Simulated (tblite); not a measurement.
# ZrNH2Cl2F (SMILES [NH2][Zr]([F])([Cl])[Cl]) at IPEA1-xTB

What is the vertical singlet–triplet gap of ZrNH2Cl2F at IPEA1-xTB? 

The results are computed with tblite 0.8.0.

7 further runs of the same task are left out: 7 set aside as unsound or not needed.

### Step 1. Starting point

ZrNH2Cl2F has 7 atoms, charge 0, and is taken as a singlet. SMILES: `[NH2][Zr]([F])([Cl])[Cl]`. The coordinates come from a PBE0-D4/def2-TZVP relaxation. This is one conformer, not always the lowest.

Bond lengths: N1–Zr2 1.998 Å, Zr2–F3 1.889 Å, Zr2–Cl4 2.350 Å, Zr2–Cl5 2.350 Å, N1–H6 1.012 Å, N1–H7 1.012 Å. Angles: N1–Zr2–F3 106.2°, N1–Zr2–Cl4 108.6°, N1–Zr2–Cl5 108.6°, F3–Zr2–Cl4 112.3°, F3–Zr2–Cl5 112.3°, Cl4–Zr2–Cl5 108.6°, Zr2–N1–H6 125.7°, Zr2–N1–H7 125.1°, H6–N1–H7 109.2°.

### Step 2. Energy and forces at IPEA1-xTB

run.py reads:

```python
"""IPEA1-xTB energy and gradient with ASE"""
import json
import numpy as np
from ase import Atoms
from ase.units import Bohr
from tblite.ase import TBLite
from ase.units import Debye

molecule = Atoms(["N", "Zr", "F", "Cl", "Cl", "H", "H"], positions=Bohr * np.array([
    [-0.327867, 2.366315, -0.085038],
    [0.003213, -1.393484, -0.026834],
    [-3.071561, -2.683978, -1.298809],
    [0.774599, -2.681143, 4.152106],
    [3.483143, -2.546217, -2.532422],
    [1.006468, 3.613534, 0.481124],
    [-1.867805, 3.324973, -0.690317],
]))
start = molecule.get_positions()

molecule.calc = TBLite(
    method="IPEA1-xTB",
    multiplicity=1,
    accuracy=0.1,
    spin_polarization=1.0,
    verbosity=0,
)
print(f"E: {molecule.get_potential_energy():.6f} eV")
print(f"Dipole: {np.linalg.norm(molecule.get_dipole_moment()) / Debye:.4f} D")
print("Charges:", np.round(molecule.get_charges(), 4))
print("Forces (eV/angstrom):")
for a, F in zip(molecule, molecule.get_forces()):
    print(f"{a.symbol:<2} {F[0]:11.6f} {F[1]:11.6f} {F[2]:11.6f}")
json.dump(dict(energy=molecule.get_potential_energy(), forces=molecule.get_forces().tolist(), dipole=molecule.get_dipole_moment().tolist(), charges=molecule.get_charges().tolist(),
               symbols=molecule.get_chemical_symbols(), start=start.tolist(), final=molecule.positions.tolist()), open("results.json", "w"))
```

Command:

```console
python run.py
```

Output:

```text
E: -566.526996 eV
Dipole: 4.6680 D
Charges: [-0.3883  0.8339 -0.3121 -0.2647 -0.2647  0.2016  0.1943]
Forces (eV/angstrom):
N     0.089698   -1.960662   -0.003398
Zr    0.323505   -1.185533    0.107359
F     1.226588    0.518956    0.507442
Cl   -0.291560    0.331216   -1.345320
Cl   -1.150146    0.288424    0.773602
H     0.551807    1.086800    0.245758
H    -0.749892    0.920799   -0.285444
```

It took 0.22 s on 1 thread of Intel Xeon at 2.70GHz, shared host.

### Step 3. The triplet, same level

start.xyz reads:

```xyz
7
start geometry
N     -0.173500     1.252200    -0.045000
Zr     0.001700    -0.737400    -0.014200
F     -1.625400    -1.420300    -0.687300
Cl     0.409900    -1.418800     2.197200
Cl     1.843200    -1.347400    -1.340100
H      0.532600     1.912200     0.254600
H     -0.988400     1.759500    -0.365300
```

calc.py reads:

```python
import json
import numpy as np
from tblite.interface import Calculator
from tblite.interface import symbols_to_numbers

symbols = list(map(str, np.loadtxt("start.xyz", skiprows=2, usecols=0, dtype=str, ndmin=1)))
numbers = np.array(symbols_to_numbers(symbols))
positions = np.loadtxt("start.xyz", skiprows=2, usecols=(1, 2, 3), ndmin=2) / 0.52917721

xtb = Calculator("IPEA1-xTB", numbers, positions, charge=0, uhf=2)
xtb.set("verbosity", 0)
xtb.set("accuracy", 0.1)
xtb.add("spin-polarization", 1.0)
res = xtb.singlepoint()

print(f"E(total): {res.get('energy') * 2625.4996:.8f} kJ/mol")
eps = np.atleast_2d(res.get("orbital-energies")) * 27.211386
occ = np.atleast_2d(res.get("orbital-occupations"))
filled = occ.sum(axis=0) if eps.shape[0] == 1 else occ[0]
homo = np.nonzero(filled > 0.5)[0].max()
print(f"HOMO {eps[0, homo]:.4f} eV")
if homo + 1 < eps.shape[1]:
    print(f"LUMO {eps[0, homo + 1]:.4f} eV, gap {eps[0, homo + 1] - eps[0, homo]:.4f} eV")
mu = res.get("dipole") * 2.541746
print(f"Dipole moment: {np.linalg.norm(mu):.4f} D, components " + " ".join(f"{c:.4f}" for c in mu))
q = res.get("charges")
g = res.get("gradient")
print("atom     charge      dE/dx        dE/dy        dE/dz   (Eh/bohr)")
for i, s in enumerate(symbols):
    print(f"{s:<2}{i + 1:<3} {q[i]:9.4f} {g[i, 0]:12.7f} {g[i, 1]:12.7f} {g[i, 2]:12.7f}")
print(f"gradient norm {np.linalg.norm(g):.6f} Eh/bohr")
out = {k: np.asarray(res.get(k)).tolist() for k in ("energy", "gradient", "charges", "dipole", "orbital-energies", "orbital-occupations")}
out.update(symbols=symbols, positions=(positions * 0.529177210903).tolist())
json.dump(out, open("results.json", "w"))
```

Command:

```console
python calc.py
```

Output:

```text
E(total): -54222.17709737 kJ/mol
HOMO -8.1994 eV
LUMO -8.1218 eV, gap 0.0776 eV
Dipole moment: 5.5940 D, components -1.3192 5.4195 -0.4256
atom     charge      dE/dx        dE/dy        dE/dz   (Eh/bohr)
N 1     -0.2571   -0.0038203   -0.0109679   -0.0017691
Zr2      0.7346   -0.0053634    0.0517124   -0.0011260
F 3     -0.3222   -0.0104424   -0.0032032   -0.0042979
Cl4     -0.2422    0.0022791    0.0003023    0.0083866
Cl5     -0.2422    0.0074700    0.0005574   -0.0044227
H 6      0.1604   -0.0056490   -0.0191218   -0.0026776
H 7      0.1688    0.0155260   -0.0192792    0.0059068
gradient norm 0.064681 Eh/bohr
```

Wall time 0.2 s (1 thread of Intel Xeon at 2.70GHz, shared host).

### Step 4. Results

Level: IPEA1-xTB.

```
                                        quantity         value
                           singlet: total energy  -20.81948 Eh
                          singlet: dipole moment        4.67 D
               singlet: largest force on an atom    1.963 eV/Å
                           triplet: total energy  -20.65214 Eh
                          triplet: dipole moment        5.59 D
  triplet: HOMO energy (as the program lists it)      -8.20 eV
  triplet: LUMO energy (as the program lists it)      -8.12 eV
               triplet: largest force on an atom    2.674 eV/Å
vertical energy of the triplet above the singlet      4.554 eV
```

**Reading.** At this shape the triplet lies 4.55 eV (105 kcal/mol) above the singlet. The largest force (singlet) is 1.96 eV/Å: the shape isn't a stationary point for this species at this level. Mulliken charges (singlet) run from -0.39 on N1 to +0.83 on Zr2.
